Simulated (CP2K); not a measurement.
# CH6O2Si (SMILES C[SiH](O)O): AM1, part 2 of 2

CP2K 2026.2.

## Step 3: The distorted shape, same level

The input, calc.inp:

```
&GLOBAL
  PROJECT calc
  RUN_TYPE ENERGY
  PRINT_LEVEL MEDIUM
&END

&FORCE_EVAL
  METHOD QS
  &DFT
    &QS
      METHOD AM1
      EPS_DEFAULT 1.0E-10
      &SE
        &COULOMB
          CUTOFF [angstrom] 50
          RC_RANGE [angstrom] 0
        &END
        &EXCHANGE
          CUTOFF [angstrom] 50
          RC_RANGE [angstrom] 0
        &END
      &END
    &END
    &POISSON
      PERIODIC NONE
      POISSON_SOLVER ANALYTIC
    &END
    # self-consistent field
    &SCF
      SCF_GUESS ATOMIC
      EPS_SCF 1.0E-06
      MAX_SCF 150
      ADDED_MOS 4
      &DIAGONALIZATION
        ALGORITHM STANDARD
      &END
      &MIXING
        METHOD DIRECT_P_MIXING
        ALPHA 0.4
      &END
    &END
    &PRINT
      &MOMENTS
        PERIODIC F
        REFERENCE COM
        MAX_MOMENT 1
      &END
      &MO ON
        ENERGIES T
        OCCUPATION_NUMBERS T
        NDIGITS 6
        &EACH
          QS_SCF 0
        &END
        ADD_LAST NUMERIC
      &END
      &HIRSHFELD OFF
      &END
    &END
  &END
  # structure
  &SUBSYS
    # box in angstrom
    &CELL
      ABC 11.5 10.7 11.3
      PERIODIC NONE
    &END
    &COORD
      UNIT bohr
      C     -2.2845239     0.6171846    -0.5395470
      Si     1.1368252     0.3000885     0.1279042
      O      1.3879698    -2.2245856     1.9307029
      O      2.8517517     0.0704868    -2.4579970
      H     -3.0179266    -1.0790336    -1.4640011
      H     -3.5024184     0.9242650     1.4754982
      H     -2.6462175     2.2347901    -1.7697588
      H      2.2160478     2.5486736     1.4089496
      H      3.0341103    -2.6231288     2.5713201
      H      2.4116345    -1.2260543    -3.6434222
    &END
    &TOPOLOGY
      &CENTER_COORDINATES
      &END
    &END
  &END
&END
```

The run is started by

```bash
$ OMP_NUM_THREADS=1 cp2k.psmp calc.inp > calc.out
```

Output:

```text
CP2K| version string:                                       CP2K version 2026.2
 CP2K| Input file name                                                  calc.inp

 GLOBAL| Basis set file name                                           BASIS_SET
 GLOBAL| Potential file name                                           POTENTIAL
 GLOBAL| Coordinate file name                                      __STD_INPUT__
 GLOBAL| Method name                                                        CP2K
 GLOBAL| Project name                                                       calc
 GLOBAL| Run type                                                         ENERGY
 GLOBAL| FFT library                                                       FFTW3
 GLOBAL| Diagonalization library                                       ScaLAPACK
 GLOBAL| Global print level                                               MEDIUM
 GLOBAL| Total number of message passing processes                             1
 GLOBAL| Number of threads for this process                                    1
 GLOBAL| CPU model name                                                  UNKNOWN

 CELL| Volume [angstrom^3]:                                          1390.465000
 CELL| Vector a [angstrom]:      11.500     0.000     0.000   |a| =    11.500000
 CELL| Vector b [angstrom]:       0.000    10.700     0.000   |b| =    10.700000
 CELL| Vector c [angstrom]:       0.000     0.000    11.300   |c| =    11.300000
 CELL| Angle (b,c), alpha [degree]:                                    90.000000
 CELL| Angle (a,c), beta  [degree]:                                    90.000000
 CELL| Angle (a,b), gamma [degree]:                                    90.000000
 CELL| Numerically orthorhombic:                                             YES
 CELL| Periodicity                                                          NONE

 GENERATE|  Preliminary Number of Bonds generated:                             0
 GENERATE|  Achieved consistency in connectivity generation.

                                   2008 - 2015

 SEMIEMPIRICAL|                             Coulomb Integral cutoff/taper values
 SEMIEMPIRICAL| Cutoff [a.u.]                                             94.486
 SEMIEMPIRICAL| Taper  [a.u.]                                             94.486
 SEMIEMPIRICAL| Range  [a.u.]                                              0.000

 SEMIEMPIRICAL|                            Exchange Integral cutoff/taper values
 SEMIEMPIRICAL| Cutoff [a.u.]                                             94.486
 SEMIEMPIRICAL| Taper  [a.u.]                                             94.486
 SEMIEMPIRICAL| Range  [a.u.]                                              0.000

 ATOMIC KIND INFORMATION

  1. Atomic kind: C                                     Number of atoms:       1

     Orbital Basis Set                                             Carbon_STO-6G

       Number of orbital shell sets:                                           2
       Number of orbital shells:                                               2
       Number of primitive Cartesian functions:                               12
       Number of Cartesian basis functions:                                    4
       Number of spherical basis functions:                                    4
       Norm type:                                                              2

     AE Potential information for                                         Carbon
       Gaussian exponent of the core charge distribution:               3.373250
       Electronic configuration (s p d ...):                       2   2   0   0

  2. Atomic kind: Si                                    Number of atoms:       1

     Orbital Basis Set                                            Silicon_STO-6G

       Number of orbital shell sets:                                           2
       Number of orbital shells:                                               2
       Number of primitive Cartesian functions:                               12
       Number of Cartesian basis functions:                                    4
       Number of spherical basis functions:                                    4
       Norm type:                                                              2

     AE Potential information for                                        Silicon
       Gaussian exponent of the core charge distribution:               1.623245
       Electronic configuration (s p d ...):                       2   2   0   0

  3. Atomic kind: O                                     Number of atoms:       2

     Orbital Basis Set                                             Oxygen_STO-6G

       Number of orbital shell sets:                                           2
       Number of orbital shells:                                               2
       Number of primitive Cartesian functions:                               12
       Number of Cartesian basis functions:                                    4
       Number of spherical basis functions:                                    4
       Norm type:                                                              2

     AE Potential information for                                         Oxygen
       Gaussian exponent of the core charge distribution:               3.753049
       Electronic configuration (s p d ...):                       2   4   0   0

  4. Atomic kind: H                                     Number of atoms:       6

     Orbital Basis Set                                           Hydrogen_STO-6G

       Number of orbital shell sets:                                           1
       Number of orbital shells:                                               1
       Number of primitive Cartesian functions:                                6
       Number of Cartesian basis functions:                                    1
       Number of spherical basis functions:                                    1
       Norm type:                                                              2

     AE Potential information for                                       Hydrogen
       Gaussian exponent of the core charge distribution:              12.500000
       Electronic configuration (s p d ...):                       1   0   0   0

 MOLECULE KIND INFORMATION

 All atoms are their own molecule, skipping detailed information

 TOTAL NUMBERS AND MAXIMUM NUMBERS

  Total number of            - Atomic kinds:                                   4
                             - Atoms:                                         10
                             - Shell sets:                                    14
                             - Shells:                                        14
                             - Primitive Cartesian functions:                 84
                             - Cartesian basis functions:                     22
                             - Spherical basis functions:                     22

  Maximum angular momentum of the orbital basis functions:                     1

 MODULE QUICKSTEP: ATOMIC COORDINATES IN ANGSTROM

   Atom Kind Element         X             Y             Z       Z(eff)     Mass
      1    1 C     6      4.664991      5.696300      5.648150   4.0000  12.0107
      2    2 Si   14      6.475491      5.528500      6.001350   4.0000  28.0855
      3    3 O     8      6.608391      4.192500      6.955350   6.0000  15.9994
      4    3 O     8      7.382991      5.407000      4.632950   6.0000  15.9994
      5    4 H     1      4.276891      4.798700      5.158950   1.0000   1.0079
      6    4 H     1      4.020509      5.858800      6.714466   1.0000   1.0079
      7    4 H     1      4.473591      6.552300      4.997150   1.0000   1.0079
      8    4 H     1      7.046591      6.718400      6.679250   1.0000   1.0079
      9    4 H     1      7.479491      3.981600      7.294350   1.0000   1.0079
     10    4 H     1      7.150091      4.720900      4.005650   1.0000   1.0079

 SCF PARAMETERS         Density guess:                                    ATOMIC
                        --------------------------------------------------------
                        max_scf:                                             150
                        max_scf_history:                                       0
                        max_diis:                                              4
                        --------------------------------------------------------
                        eps_scf:                                        1.00E-06
                        eps_scf_history:                                0.00E+00
                        eps_diis:                                       1.00E-01
                        eps_eigval:                                     1.00E-05
                        --------------------------------------------------------
                        level_shift [a.u.]:                             0.000000
                        added MOs                                         4    0
                        --------------------------------------------------------
                        Mixing method:                           DIRECT_P_MIXING
                        --------------------------------------------------------
                        No outer SCF

 PW_GRID| Information for grid number                                          1
 PW_GRID| Cutoff [a.u.]                                                      1.0
 PW_GRID| spherical cutoff:                                                   NO
 PW_GRID|   Bounds   1             -4       4                Points:           9
 PW_GRID|   Bounds   2             -4       4                Points:           9
 PW_GRID|   Bounds   3             -4       4                Points:           9
 PW_GRID| Volume element (a.u.^3)   12.87         Volume (a.u.^3)      9383.3230
 PW_GRID| Grid span                                                    FULLSPACE

 POISSON| Solver                                                        ANALYTIC
 POISSON| Periodicity                                                       NONE

 Extrapolation method: initial_guess

 Number of electrons:                                                         26
 Number of occupied orbitals:                                                 13
 Number of molecular orbitals:                                                17

 Number of orbital functions:                                                 22
 Number of independent orbital functions:                                     22

 SCF WAVEFUNCTION OPTIMIZATION

  Step     Update method      Time    Convergence         Total energy    Change
  ------------------------------------------------------------------------------
     1 P_Mix/Diag. 0.40E+00    0.0     0.74840286       -28.3779598800 -2.84E+01
     2 P_Mix/Diag. 0.40E+00    0.0     0.48347579       -30.3997086157 -2.02E+00
     3 P_Mix/Diag. 0.40E+00    0.0     0.30751828       -31.8630739986 -1.46E+00
     4 P_Mix/Diag. 0.40E+00    0.0     0.19478421       -32.8360092807 -9.73E-01
     5 P_Mix/Diag. 0.40E+00    0.0     0.12346900       -33.4559135726 -6.20E-01
     6 P_Mix/Diag. 0.40E+00    0.0     0.07855289       -33.8417886068 -3.86E-01
     7 DIIS/Diag.  0.80E-02    0.0     0.05956956       -34.0787896760 -2.37E-01
     8 DIIS/Diag.  0.85E-03    0.0     0.00425098       -34.4441208465 -3.65E-01
     9 DIIS/Diag.  0.32E-02    0.0     0.00179027       -34.4440837884  3.71E-05
    10 DIIS/Diag.  0.37E-02    0.0     0.00487608       -34.4440661460  1.76E-05
    11 DIIS/Diag.  0.73E-03    0.0     0.00133471       -34.4441241378 -5.80E-05
    12 DIIS/Diag.  0.39E-04    0.0     0.00009022       -34.4441264163 -2.28E-06
    13 DIIS/Diag.  0.25E-04    0.0     0.00006960       -34.4441264441 -2.78E-08
    14 DIIS/Diag.  0.67E-05    0.0     0.00002277       -34.4441264509 -6.84E-09
    15 DIIS/Diag.  0.13E-05    0.0     0.00000522       -34.4441264512 -3.32E-10
    16 DIIS/Diag.  0.30E-06    0.0     0.00000091       -34.4441264512 -2.30E-11

  *** SCF run converged in    16 steps ***

  Core-core repulsion energy [eV]:                           1638.51056177339206
  Core Hamiltonian energy [eV]:                             -1549.51957201277287
  Two-electron integral energy [eV]:                        -2052.52667245837529
  Electronic energy [eV]:                                   -2575.78290824196029

  Total energy [eV]:                                         -937.27234646856846

  Atomic reference energy [eV]:                               931.22744731241323
  Heat of formation [kcal/mol]:                              -139.39869717405432

 MO| EIGENVALUES AND OCCUPATION NUMBERS
 MO|
 MO|  Index      Eigenvalue [a.u.]        Eigenvalue [eV]             Occupation
 MO|      1              -1.334146             -36.303961               2.000000
 MO|      2              -1.328833             -36.159387               2.000000
 MO|      3              -1.040010             -28.300111               2.000000
 MO|      4              -0.687559             -18.709425               2.000000
 MO|      5              -0.675973             -18.394154               2.000000
 MO|      6              -0.546889             -14.881620               2.000000
 MO|      7              -0.545587             -14.846171               2.000000
 MO|      8              -0.520645             -14.167483               2.000000
 MO|      9              -0.490122             -13.336899               2.000000
 MO|     10              -0.471445             -12.828679               2.000000
 MO|     11              -0.455862             -12.404626               2.000000
 MO|     12              -0.423519             -11.524547               2.000000
 MO|     13              -0.403545             -10.981030               2.000000
 MO|     14               0.058985               1.605055               0.000000
 MO|     15               0.066662               1.813972               0.000000
 MO|     16               0.070149               1.908852               0.000000
 MO|     17               0.083042               2.259700               0.000000
 MO| Sum:                                                              26.000000
 MO| E(Fermi):           -0.403545 a.u.        -10.981030 eV
 MO| Band gap:            0.462530 a.u.         12.586085 eV

 POPULATION ANALYSIS

  # Atom   Element   Kind        Atomic population                    Net charge
       1      C         1                 4.618160                     -0.618160
       2      Si        2                 2.537357                      1.462643
       3      O         3                 6.662063                     -0.662063
       4      O         3                 6.658100                     -0.658100
       5      H         4                 0.908620                      0.091380
       6      H         4                 0.896154                      0.103846
       7      H         4                 0.908268                      0.091732
       8      H         4                 1.288590                     -0.288590
       9      H         4                 0.759269                      0.240731
      10      H         4                 0.763419                      0.236581
 # Total charge                          26.000000                     -0.000000

 SE_DIPOLE| Dipole type                                             non-periodic
 SE_DIPOLE| Moment [a.u.]           0.04849652       0.19385369       0.08329447
 SE_DIPOLE| Moment [Debye]          0.12326584       0.49272687       0.21171342
 SE_DIPOLE| Derivative [a.u.]       0.00000000       0.00000000       0.00000000

 ENERGY| Total FORCE_EVAL ( QS ) energy [hartree]            -34.444126451244138

 MEMORY| Estimated peak process memory [MiB]                                 138

 -------------------------------------------------------------------------------
 ----                             MULTIGRID INFO                            ----
 -------------------------------------------------------------------------------
 total grid count     :          1806              cutoff [a.u.]            1.00

 -------------------------------------------------------------------------------
 -                                                                             -
 -                                T I M I N G                                  -
 -                                                                             -
 -------------------------------------------------------------------------------
 SUBROUTINE                       CALLS  ASD         SELF TIME        TOTAL TIME
                                MAXIMUM       AVERAGE  MAXIMUM  AVERAGE  MAXIMUM
 CP2K                                 1  1.0    0.003    0.003    0.031    0.031
 qs_energies                          1  2.0    0.000    0.000    0.024    0.024
 scf_env_do_scf                       1  3.0    0.000    0.000    0.023    0.023
 scf_env_do_scf_inner_loop           16  4.0    0.001    0.001    0.023    0.023
 qs_scf_new_mos                      16  5.0    0.000    0.000    0.016    0.016
 calculate_dm_sparse                 16  6.0    0.000    0.000    0.010    0.010
 cp_dbcsr_plus_fm_fm_t               16  7.0    0.000    0.000    0.010    0.010
 dbcsr_multiply_generic              16  8.0    0.000    0.000    0.007    0.007
 qs_ks_update_qs_env                 16  5.0    0.000    0.000    0.005    0.005
 rebuild_ks_matrix                   16  6.0    0.000    0.000    0.005    0.005
 build_se_fock_matrix                16  7.0    0.000    0.000    0.005    0.005
 make_m2s                            32  9.0    0.000    0.000    0.004    0.004
 build_fock_matrix_coulomb           16  8.0    0.001    0.001    0.004    0.004
 qs_init_subsys                       1  2.0    0.001    0.001    0.003    0.003
 dbcsr_finalize                     285 10.2    0.001    0.001    0.003    0.003
 -------------------------------------------------------------------------------

 -------------------------------------------------------------------------------
```

Run time: 0.26 s. Hardware: 1 thread of Arm Neoverse V1, shared host.

## Step 4: Outcome

What follows sums up all 2 parts.

At AM1:

| quantity | value |
| --- | --- |
| first shape: total energy | -34.45372 Eh |
| first shape: dipole moment | 0.57 D |
| first shape: HOMO energy | -11.02 eV |
| first shape: LUMO energy | 1.60 eV |
| first shape: HOMO–LUMO gap | 12.61 eV |
| first shape: heat of formation | -145.4 kcal/mol |
| distorted shape: total energy | -34.44413 Eh |
| distorted shape: dipole moment | 0.55 D |
| distorted shape: HOMO energy | -10.98 eV |
| distorted shape: LUMO energy | 1.61 eV |
| distorted shape: HOMO–LUMO gap | 12.59 eV |
| distorted shape: heat of formation | -139.4 kcal/mol |
| energy change with the C1–H6 bond stretched from 1.093 to 1.257 Å | 0.261 eV |

In words: With the C1–H6 bond stretched from 1.093 to 1.257 Å the energy rises by 0.26 eV (6.0 kcal/mol). The first shape isn't relaxed at this level, so the change isn't measured from a minimum.
